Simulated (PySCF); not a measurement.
# C2H6BFN2: spin-spin couplings at several levels of theory, part 4 of 4

PySCF 2.14.0. Atoms count from 0.

## Step 12: J couplings: B3LYP/cc-pVTZ

What the job is given:

```
{"job": {"kind": "j", "xc": "B3LYP", "basis": "cc-pVTZ"}, "charge": 0, "multiplicity": 1}
C      1.843890     0.761256    -0.429857
C      0.731567     0.100809    -0.753685
F      0.637956    -0.402322    -2.006432
B     -0.532993    -0.213942     0.149867
N     -0.662784     0.388325     1.421527
N     -1.471683    -1.118249    -0.385384
H      1.969801     1.167480     0.574669
H      2.654157     0.900392    -1.150011
H     -0.037113     1.107099     1.751080
H     -1.449894     0.229329     2.033570
H     -2.318953    -1.413963     0.076374
H     -1.321187    -1.533149    -1.293968
```

Level: B3LYP/cc-pVTZ indirect spin-spin coupling, non-relativistic, gas phase.

What it wrote:

```text
coarse grid: 10192 points
cycle   1  E = -314.1240306806  dE =  6.482e-01  |g| = 7.165e-01  |ddm| = 7.364e+00
cycle   2  E = -314.0510473298  dE =  7.298e-02  |g| = 9.750e-01  |ddm| = 2.243e+00
cycle   3  E = -314.2240373344  dE = -1.730e-01  |g| = 9.248e-02  |ddm| = 1.274e+00
cycle   4  E = -314.2257045170  dE = -1.667e-03  |g| = 3.535e-02  |ddm| = 1.819e-01
cycle   5  E = -314.2259557644  dE = -2.512e-04  |g| = 1.062e-02  |ddm| = 5.325e-02
cycle   6  E = -314.2259736426  dE = -1.788e-05  |g| = 2.845e-03  |ddm| = 1.488e-02
cycle   7  E = -314.2259749283  dE = -1.286e-06  |g| = 6.074e-04  |ddm| = 3.902e-03
final grid: 99448 points
cycle   8  E = -314.2239341958  dE = -7.293e-05  |g| = 8.093e-03  |ddm| = 8.544e-02
cycle   9  E = -314.2239231665  dE =  1.103e-05  |g| = 1.121e-02  |ddm| = 2.566e-02
cycle  10  E = -314.2239464105  dE = -2.324e-05  |g| = 9.648e-04  |ddm| = 1.444e-02
cycle  11  E = -314.2239465587  dE = -1.483e-07  |g| = 2.776e-04  |ddm| = 1.574e-03
cycle  12  E = -314.2239465696  dE = -1.087e-08  |g| = 8.768e-05  |ddm| = 3.717e-04
cycle  13  E = -314.2239465710  dE = -1.421e-09  |g| = 2.561e-05  |ddm| = 1.430e-04
cycle  14  E = -314.2239465711  dE = -1.245e-10  |g| = 3.481e-06  |ddm| = 3.214e-05
converged SCF energy = -314.2239465711

Indirect spin-spin couplings (Hz)
  i      j    bonds     total        FC       PSO       DSO        SD
  0 C    1 C    1     88.578    97.393    -9.024     0.209         -
  0 C    2 F    2      6.489    16.759   -21.155    -0.259    11.145
  0 C    3 B    2      9.215     8.847     0.281    -0.016     0.103
  0 C    4 N    3      0.160     0.396    -0.040     0.000    -0.195
  0 C    5 N    3     -0.940    -0.536    -0.229     0.032    -0.207
  0 C    6 H    1    152.049   150.485     0.919     0.645         -
  0 C    7 H    1    150.935   149.482     0.817     0.636         -
  0 C    9 H    4     -0.483    -0.441     0.358    -0.400         -
  0 C   10 H    4      0.738     0.721     0.430    -0.413         -
  1 C    2 F    1   -324.082  -316.333   -10.647     0.831     2.067
  1 C    3 B    1     82.710    82.728    -1.000     0.390     0.591
  1 C    4 N    2     -5.059    -5.121    -0.021    -0.017     0.100
  1 C    5 N    2     -1.929    -1.920    -0.073    -0.015     0.079
  1 C    6 H    2     12.878    14.606    -1.438    -0.289         -
  1 C    7 H    2     -6.634    -4.885    -1.371    -0.378         -
  1 C    8 H    3      2.843     2.872    -0.178     0.148         -
  1 C    9 H    3      9.686     9.782     0.320    -0.416         -
  1 C   10 H    3      5.855     5.941     0.373    -0.458         -
  1 C   11 H    3      2.986     2.990    -0.113     0.109         -
  2 F    3 B    2     29.349    28.982    -0.102     0.043     0.425
  2 F    4 N    3     -2.414    -2.350    -0.273     0.115     0.093
  2 F    5 N    3      1.200     0.522     0.621    -0.028     0.083
  2 F    6 H    3     46.933    51.747    -3.676    -2.263     1.124
  2 F    7 H    3     23.283    29.030    -4.761    -0.208    -0.778
  2 F    8 H    4     -0.900     0.101     0.048    -1.216     0.167
  2 F    9 H    4      4.729     5.432     0.774    -1.500     0.022
  2 F   10 H    4      0.717     0.780     1.546    -1.688     0.079
  2 F   11 H    4     -1.338    -1.017    -2.162     1.659     0.182
  3 B    4 N    1    -39.270   -41.131     2.126    -0.109    -0.155
  3 B    5 N    1    -39.182   -41.133     2.250    -0.112    -0.188
  3 B    6 H    3      2.010     2.039    -0.092     0.087    -0.024
  3 B    7 H    3      5.209     5.249     0.418    -0.488     0.030
  3 B    8 H    2      2.919     3.866    -0.156    -0.705    -0.086
  3 B    9 H    2      2.012     2.967    -0.094    -0.759    -0.102
  3 B   10 H    2      2.567     3.547    -0.083    -0.797    -0.100
  3 B   11 H    2      2.246     3.266    -0.297    -0.628    -0.095
  4 N    5 N    2      0.916     0.830    -0.133    -0.004     0.223
  4 N    6 H    4     -0.264    -0.264     0.045    -0.082     0.036
  4 N    8 H    1    -75.131   -71.383    -3.117    -0.268    -0.364
  4 N    9 H    1    -72.722   -68.872    -3.229    -0.260    -0.361
  4 N   10 H    3     -1.221    -1.428     0.103     0.041     0.063
  4 N   11 H    3     -3.892    -3.993    -0.124     0.232    -0.007
  5 N    6 H    4     -0.156    -0.160    -0.096     0.105    -0.004
  5 N    7 H    4     -0.713    -0.701    -0.146     0.131     0.003
  5 N    8 H    3     -3.817    -3.929    -0.114     0.235    -0.009
  5 N    9 H    3     -1.377    -1.591     0.120     0.032     0.062
  5 N   10 H    1    -73.132   -69.296    -3.203    -0.267    -0.365
  5 N   11 H    1    -76.098   -72.637    -2.847    -0.291    -0.325
  6 H    7 H    2     -0.685    -0.549     3.215    -3.351         -
  6 H    8 H    5      0.320    -0.068    -2.421     2.810         -
  6 H   10 H    5      0.171     0.359     1.062    -1.249         -
  7 H    8 H    5     -0.156     0.028     0.666    -0.850         -
  7 H    9 H    5     -0.264    -0.019     1.390    -1.636         -
  7 H   10 H    5      0.819     1.039     1.288    -1.508         -
  8 H    9 H    2     -3.928    -4.623     6.038    -5.343         -
  8 H   10 H    4     -0.411    -0.008     1.811    -2.213         -
  8 H   11 H    4      2.292     2.681     1.927    -2.316         -
  9 H   10 H    4      0.265     0.149    -0.770     0.886         -
  9 H   11 H    4     -0.349     0.047     1.804    -2.200         -
 10 H   11 H    2     -2.742    -3.346     5.951    -5.348         -
```

It took 1.7 min on 1 thread of Arm Neoverse V1, shared host; peak memory 0.92 GiB.

The basis is not made for couplings: without tight functions at the nuclei these values are rough.

This run: J(C1,F2) -324.1 Hz, J(C0,H6) 152.0 Hz, J(C0,H7) 150.9 Hz (means over like pairs).

## Step 13: Run by run: spin-spin couplings

Couplings (Hz), each a mean over the pairs like the one named, with basis size and wall time:

```csv
run,C1–F2,C0–H6,C0–H7,C1–B3,N4–H8,C0–C1,F2–H6,functions,time
LDA/pcJ-1,-347.4,131.0,129.4,67.4,-71.5,58.6,51.4,222,21 s
PBE/pcJ-1,-359.1,154.3,152.5,80.8,-80.5,70.1,52.0,222,29 s
KT2/pcJ-1,-354.3,165.4,163.2,69.9,-87.6,57.2,55.2,222,37 s
PBE0/pcJ-1,-332.8,159.6,158.4,85.3,-83.6,76.2,48.2,222,46 s
B97-2/pcJ-1,-319.5,153.5,152.2,88.9,-80.6,74.8,47.9,222,63 s
CAM-B3LYP/pcJ-1,-323.1,166.2,165.2,86.3,-86.9,77.8,49.5,222,63 s
BHandHLYP/pcJ-1,-307.8,182.2,181.8,96.3,-93.9,92.2,47.3,222,46 s
B3LYP/pcJ-0,-394.0,149.4,147.3,75.3,-72.5,54.3,40.3,96,20 s
B3LYP/def2-TZVP,-366.2,161.0,158.6,91.3,-81.2,76.8,48.6,222,96 s
B3LYP/cc-pVTZ,-324.1,152.0,150.9,82.7,-74.3,88.6,46.9,264,1.7 min
```

## Step 14: Outcome

The summary covers parts 1 to 4.

```
                                 quantity                     value
                              point group                        C1
     rotational constants (main isotopes)      4.97, 3.08, 1.91 GHz
largest coupling of the table (LDA/pcJ-1)  1J(C,F) C1–F2, -347.4 Hz
  range of J(C1,F2), mean over like pairs       -394.0 to -307.8 Hz
```

Single values in the summary come from the first sound run of each kind (LDA/pcJ-1), which need not be the best level. The start of the PBE0/def2-SVP relaxation was shaken at random by about 0.01 Å, so part of the energy gained, and of the first lengths quoted, undoes that. Relaxing lowered the energy by 0.089 eV in 5 steps; the close pair that moved most is C1–B3, from 1.544 to 1.586 Å. No frequency check was run at this level, so the end point may be a saddle. Of the pairs tabulated at LDA/pcJ-1, C1–F2 couples most strongly (-347.4 Hz; Fermi contact -340.4 Hz). Couplings across rotatable bonds belong to this one conformer; where others are populated, the observed values are averages. The coupling C1–F2, as a mean over pairs of its kind, runs from -394.0 Hz (B3LYP/pcJ-0) to -307.8 Hz (BHandHLYP/pcJ-1). Couplings from bases without tight functions are rough.
